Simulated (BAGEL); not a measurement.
# CHBrF− (SMILES F[CH-]Br): HF/STO-3G (density fitting with qzvpp-jkfit)

Aim: the vertical ionisation energy of CHBrF− at HF/STO-3G (density fitting with qzvpp-jkfit), from 2 runs. 

Program for the calculation: BAGEL 1.2.2.

3 further runs of the same task are left out: 2 that didn't finish, 1 set aside as unsound or not needed. Runs told in other sessions of the task aren't counted.

### Step 1. Starting point

The species is CHBrF− (4 atoms), meant as a singlet with charge -1. SMILES: `F[CH-]Br`. Geometry: relaxed at GFN2-xTB.

Bond lengths: F1–C2 1.430 Å, C2–Br3 2.064 Å, C2–H4 1.125 Å. Angles: F1–C2–Br3 104.4°, F1–C2–H4 101.8°, Br3–C2–H4 99.7°.

### Step 2. A single-point energy at HF/STO-3G (density fitting with qzvpp-jkfit)

input.json

```json
{ "bagel" : [

{
  "title" : "molecule",
  "basis" : "sto-3g",
  "df_basis" : "qzvpp-jkfit",
  "angstrom" : true,
  "geometry" : [
    { "atom" : "F", "xyz" : [   -0.295210,   -1.007570,    0.862400 ] },
    { "atom" : "C", "xyz" : [    0.332130,   -0.350030,   -0.242080 ] },
    { "atom" : "Br", "xyz" : [   -1.077140,    1.006110,   -0.900600 ] },
    { "atom" : "H", "xyz" : [    1.040210,    0.351480,    0.280280 ] }
  ]
},
{
  "title" : "hf",
  "charge" : -1
},
{
  "title" : "print",
  "file" : "orbitals.molden",
  "orbitals" : true
}

]}
```

Run with:

```console
BAGEL_NUM_THREADS=1 BAGEL input.json > input.out
```

Standard output:

```text
* using 1 threads per process

  ===============================================================
  ===============================================================

  *** Geometry ***

  { "atom" : "F", "xyz" : [     -0.557866,     -1.904031,      1.629700 ] },
  { "atom" : "C", "xyz" : [      0.627635,     -0.661461,     -0.457465 ] },
  { "atom" : "Br", "xyz" : [     -2.035500,      1.901272,     -1.701887 ] },
  { "atom" : "H", "xyz" : [      1.965712,      0.664201,      0.529652 ] },

  Number of auxiliary basis functions:      436

  Since a DF basis is specified, we compute 2- and 3-index integrals:
    o Being stored without compression. Storage requirement is 0.003 GB

  Number of basis functions:       29
  Number of electrons      :       51

    * METHOD: MOLECULE                             0.27

  *** RHF ***

  === Nuclear Repulsion ===
   146.1975280309

      * DIIS with orbital gradients will be used.

  === RHF iteration (sto-3g) ===
      0      -2680.44074348          0.01065395           0.04
      1      -2680.47751612          0.00300056           0.04
      2      -2680.48093421          0.00103574           0.04
      3      -2680.48198507          0.00029638           0.04
      4      -2680.48208462          0.00008384           0.04
      5      -2680.48209157          0.00002083           0.04
      6      -2680.48209195          0.00000351           0.04
      7      -2680.48209196          0.00000083           0.05
      8      -2680.48209196          0.00000018           0.05
      9      -2680.48209196          0.00000004           0.04
     10      -2680.48209196          0.00000001           0.05
     11      -2680.48209196          0.00000000           0.04
    * SCF iteration converged.

    * Permanent dipole moment:
           (    0.665715,    -0.802652,    -0.032604) a.u.

    * METHOD: HF                                   0.74

    * METHOD: PRINT                                0.01

  ===============================================================
```

It took 1.5 s on 1 thread of AMD EPYC, shared host; peak memory 0.08 GiB.

### Step 3. Doublet neutral CHBrF

input.json

```json
{ "bagel" : [

{
  "title" : "molecule",
  "basis" : "sto-3g",
  "df_basis" : "qzvpp-jkfit",
  "angstrom" : "true",
  "geometry" : [
    { "atom" : "F", "xyz" : [      -0.295210,      -1.007570,       0.862400 ] },
    { "atom" : "C", "xyz" : [       0.332130,      -0.350030,      -0.242080 ] },
    { "atom" : "Br", "xyz" : [      -1.077140,       1.006110,      -0.900600 ] },
    { "atom" : "H", "xyz" : [       1.040210,       0.351480,       0.280280 ] }
  ]
},

{
  "title" : "uhf",
  "nopen" : 1
},

{
  "title" : "print",
  "file" : "orbitals.molden",
  "orbitals" : "true"
}

]}
```

Run with:

```console
BAGEL_NUM_THREADS=1 BAGEL input.json > input.out
```

Standard output:

```text
* using 1 threads per process

  ===============================================================
  ===============================================================

  *** Geometry ***

  { "atom" : "F", "xyz" : [     -0.557866,     -1.904031,      1.629700 ] },
  { "atom" : "C", "xyz" : [      0.627635,     -0.661461,     -0.457465 ] },
  { "atom" : "Br", "xyz" : [     -2.035500,      1.901272,     -1.701887 ] },
  { "atom" : "H", "xyz" : [      1.965712,      0.664201,      0.529652 ] },

  Number of auxiliary basis functions:      436

  Since a DF basis is specified, we compute 2- and 3-index integrals:
    o Being stored without compression. Storage requirement is 0.003 GB

  Number of basis functions:       29
  Number of electrons      :       51

    * METHOD: MOLECULE                             0.33

  *** Open-shell HF ***

  === Nuclear Repulsion ===
   146.1975280309

      * DIIS with orbital gradients will be used.

  === UHF iteration (sto-3g) ===
      0      -2680.45825275          0.03979531           0.09
      1      -2680.56277413          0.01878683           0.09
      2      -2680.58682820          0.00888964           0.10
      3      -2680.59259256          0.00259076           0.10
      4      -2680.59552005          0.00053235           0.09
      5      -2680.59575535          0.00020599           0.08
      6      -2680.59582246          0.00007212           0.08
      7      -2680.59585116          0.00005788           0.08
      8      -2680.59587211          0.00004312           0.08
      9      -2680.59588793          0.00002183           0.08
     10      -2680.59589198          0.00000689           0.08
     11      -2680.59589209          0.00000347           0.08
     12      -2680.59589212          0.00000212           0.08
     13      -2680.59589214          0.00000107           0.09
     14      -2680.59589214          0.00000033           0.08
     15      -2680.59589214          0.00000017           0.11
     16      -2680.59589214          0.00000007           0.08
     17      -2680.59589214          0.00000003           0.08
     18      -2680.59589214          0.00000002           0.07
     19      -2680.59589214          0.00000001           0.08
     20      -2680.59589214          0.00000001           0.07
    * SCF iteration converged.

    * S^2 (UHF) is 0.7627

    * Permanent dipole moment:
           (   -0.592540,     0.165078,    -0.068258) a.u.

    * METHOD: UHF                                  2.04

    * METHOD: PRINT                                0.01

  ===============================================================
```

Run time: 2.9 s. Hardware: 1 thread of AMD EPYC, shared host; peak memory 0.08 GiB.

### Step 4. Results

Level: HF/STO-3G (density fitting with qzvpp-jkfit).

```
                                                             quantity           value
                                         singlet CHBrF−: total energy  -2680.48209 Eh
                                          singlet CHBrF−: HOMO energy         1.80 eV
                                          singlet CHBrF−: LUMO energy        18.23 eV
singlet CHBrF−: HOMO–LUMO gap (to an unbound level, set by the basis)        16.44 eV
                                  doublet neutral CHBrF: total energy  -2680.59589 Eh
                                 doublet neutral CHBrF: dipole moment          1.57 D
                                          doublet neutral CHBrF: ⟨S²⟩           0.763
                  vertical detachment energy (to the doublet neutral)       -3.097 eV
```

The species is unbound against losing an electron at this level, by 3.10 eV (−299 kJ/mol); missing correlation or diffuse functions can give that sign where the real anion is bound. In a minimal basis such a difference can be off by several eV, whatever the method. The HOMO (singlet CHBrF−) lies at positive energy, 1.80 eV: the electron is unbound at this level or held by a compact basis; values depend on the basis.
